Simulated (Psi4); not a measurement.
# CrH4 (SMILES [H][Cr]([H])([H])[H]): UPBE0/def2-SVPD (sweep point 2)

Aim: the vertical ionisation energy of CrH4 at UPBE0/def2-SVPD (sweep point 2), from 2 runs. 

The results are computed with Psi4 1.11.

**1. Starting point**

CrH4 has 5 atoms, charge 0, and is taken as a triplet. As SMILES, `[H][Cr]([H])([H])[H]`. The shape comes from GFN2-xTB, which is rough for such elements, and wasn't checked as a minimum.

Bond lengths: Cr1–H2 1.553 Å, Cr1–H3 1.553 Å, Cr1–H4 1.552 Å, Cr1–H5 1.553 Å. Angles: H2–Cr1–H3 109.4°, H2–Cr1–H4 109.7°, H2–Cr1–H5 109.3°, H3–Cr1–H4 109.3°, H3–Cr1–H5 109.2°, H4–Cr1–H5 109.8°.

**2. The energy at UPBE0/def2-SVPD (sweep point 2)**

File input.inp:

```
memory 1600 MB

molecule {
  0 3
  Cr    -0.002300     0.001930     0.000380
  H      0.009710    -0.019490     1.552760
  H      1.458230     0.009740    -0.528040
  H     -0.736930     1.274070    -0.500210
  H     -0.728720    -1.266260    -0.524880
  symmetry c1
}

set basis def2-SVPD
set reference uks
set puream true
set scf_type pk
set dft_radial_points 99
set dft_spherical_points 590
set maxiter 150

result, w = energy("pbe0", return_wfn=True)
```

The run is started by

```bash
$ psi4 input.inp input.out -n 1
```

input.out:

```text
[...]
  Running in c1 symmetry.
[...]
  Nuclear repulsion =   33.970233076583447
[...]
  Multiplicity = 3
[...]
  Nalpha       = 15
  Nbeta        = 13
[...]
    Number of basis functions: 66
[...]
   @UKS iter   1: -1042.29133106150925    3.40466e+00   4.21334e-02 ADIIS/DIIS
[...]
   @UKS iter  13: -1046.35422526112325   -2.02222e-08   4.54057e-07 DIIS
[...]
   @S^2 Observed:                2.222414391E+00
[...]
    Orbital Energies [Eh]
    ---------------------
    Alpha Occupied:
       1A   -216.098876     2A    -24.929245     3A    -21.192247
       4A    -21.192211     5A    -21.192168     6A     -3.030783
       7A     -1.965300     8A     -1.965252     9A     -1.965201
      10A     -0.358806    11A     -0.348477    12A     -0.348361
      13A     -0.348256    14A     -0.329738    15A     -0.329666
    Alpha Virtual:
      16A     -0.106549    17A     -0.106199    18A     -0.105940
      19A      0.032757    20A      0.070016    21A      0.070072
      22A      0.070155    23A      0.144426    24A      0.144577
      25A      0.144746    26A      0.167605    27A      0.167777
[...]
  @UKS Final Energy: -1046.35422526112325
   => Energetics <=
    Nuclear Repulsion Energy =             33.9702330765834475
    One-Electron Energy =               -1504.3809985672412495
    Two-Electron Energy =                 461.6270258027898308
    DFT Exchange-Correlation Energy =     -37.5704855732553185
    Empirical Dispersion Energy =           0.0000000000000000
    VV10 Nonlocal Energy =                  0.0000000000000000
    Total Energy =                      -1046.3542252611232470
[...]
 Multipole Moments:
 ------------------------------------------------------------------------------------
     Multipole            Electronic (a.u.)      Nuclear  (a.u.)        Total (a.u.)
 ------------------------------------------------------------------------------------
 L = 1.  Multiply by 2.5417464519 to convert [e a0] to [Debye]
 Dipole X            :         -0.0161023            0.0107660           -0.0053363
 Dipole Y            :          0.0136294           -0.0090513            0.0045781
 Dipole Z            :          0.0026623           -0.0017709            0.0008914
 Magnitude           :                                                    0.0070873
[...]
```

Wall time 9.6 s (1 thread of AMD EPYC 9R45 (Zen 5), shared host); peak memory 0.78 GiB.

**3. The doublet cation at the same level**

File calc.in:

```
memory 1600 mb

molecule {
  1 2
  Cr    -0.002300     0.001930     0.000380
  H      0.009710    -0.019490     1.552760
  H      1.458230     0.009740    -0.528040
  H     -0.736930     1.274070    -0.500210
  H     -0.728720    -1.266260    -0.524880
  symmetry c1
}

set {
  basis def2-SVPD
  reference uks
  puream true
  scf_type pk
  dft_radial_points 99
  dft_spherical_points 590
  maxiter 150
}

energy("pbe0")
```

The run is started by

```bash
$ psi4 -n 1 calc.in calc.out
```

calc.out:

```text
[...]
  Running in c1 symmetry.
[...]
  Nuclear repulsion =   33.970233076583447
[...]
  Multiplicity = 2
[...]
  Nalpha       = 14
  Nbeta        = 13
[...]
    Number of basis functions: 66
[...]
   @UKS iter   1: -1042.15236214903098    3.54363e+00   4.06946e-02 ADIIS/DIIS
[...]
   @UKS iter  22: -1045.96626277845098   -2.04925e-07   3.67036e-07 DIIS
[...]
   @S^2 Observed:                9.556305099E-01
[...]
    Orbital Energies [Eh]
    ---------------------
    Alpha Occupied:
       1A   -216.439146     2A    -25.261313     3A    -21.532724
       4A    -21.521978     5A    -21.521965     6A     -3.334937
       7A     -2.265623     8A     -2.265386     9A     -2.265355
      10A     -0.654463    11A     -0.654318    12A     -0.632184
      13A     -0.620855    14A     -0.617756
    Alpha Virtual:
      15A     -0.446955    16A     -0.379032    17A     -0.378709
      18A     -0.369081    19A     -0.113581    20A     -0.109308
      21A     -0.109054    22A     -0.105929    23A     -0.046189
      24A     -0.045958    25A     -0.045921    26A     -0.040412
[...]
  @UKS Final Energy: -1045.96626277845098
   => Energetics <=
    Nuclear Repulsion Energy =             33.9702330765834475
    One-Electron Energy =               -1495.5504340860675256
    Two-Electron Energy =                 452.9031043470837972
    DFT Exchange-Correlation Energy =     -37.2891661160509571
    Empirical Dispersion Energy =           0.0000000000000000
    VV10 Nonlocal Energy =                  0.0000000000000000
    Total Energy =                      -1045.9662627784509823
[...]
 Multipole Moments:
 ------------------------------------------------------------------------------------
     Multipole            Electronic (a.u.)      Nuclear  (a.u.)        Total (a.u.)
 ------------------------------------------------------------------------------------
 L = 1.  Multiply by 2.5417464519 to convert [e a0] to [Debye]
 Dipole X            :         -0.0135496            0.0107660           -0.0027836
 Dipole Y            :          0.0112415           -0.0090513            0.0021902
 Dipole Z            :          0.0021911           -0.0017709            0.0004202
 Magnitude           :                                                    0.0035668
[...]
```

It took 15 s on 1 thread of AMD EPYC 9R45 (Zen 5), shared host; peak memory 0.78 GiB.

**4. Results**

Level: UPBE0/def2-SVPD (sweep point 2).

```
                                          quantity           value
                        triplet CrH4: total energy  -1046.35423 Eh
                       triplet CrH4: dipole moment          0.02 D
  triplet CrH4: HOMO energy (highest over α and β)        -8.97 eV
   triplet CrH4: LUMO energy (lowest over α and β)        -2.90 eV
                                triplet CrH4: ⟨S²⟩           2.222
                      doublet cation: total energy  -1045.96626 Eh
doublet cation: HOMO energy (highest over α and β)       -16.81 eV
 doublet cation: LUMO energy (lowest over α and β)       -12.16 eV
                              doublet cation: ⟨S²⟩           0.956
vertical ionisation energy (to the doublet cation)       10.557 eV
```

**Reading.** Removing an electron at fixed nuclei costs 10.56 eV (1019 kJ/mol). ⟨S²⟩ (triplet CrH4) is 2.22 where a pure triplet has 2.00: the reference is spin-contaminated. ⟨S²⟩ (doublet cation) is 0.96 where a pure doublet has 0.75: the reference is spin-contaminated.
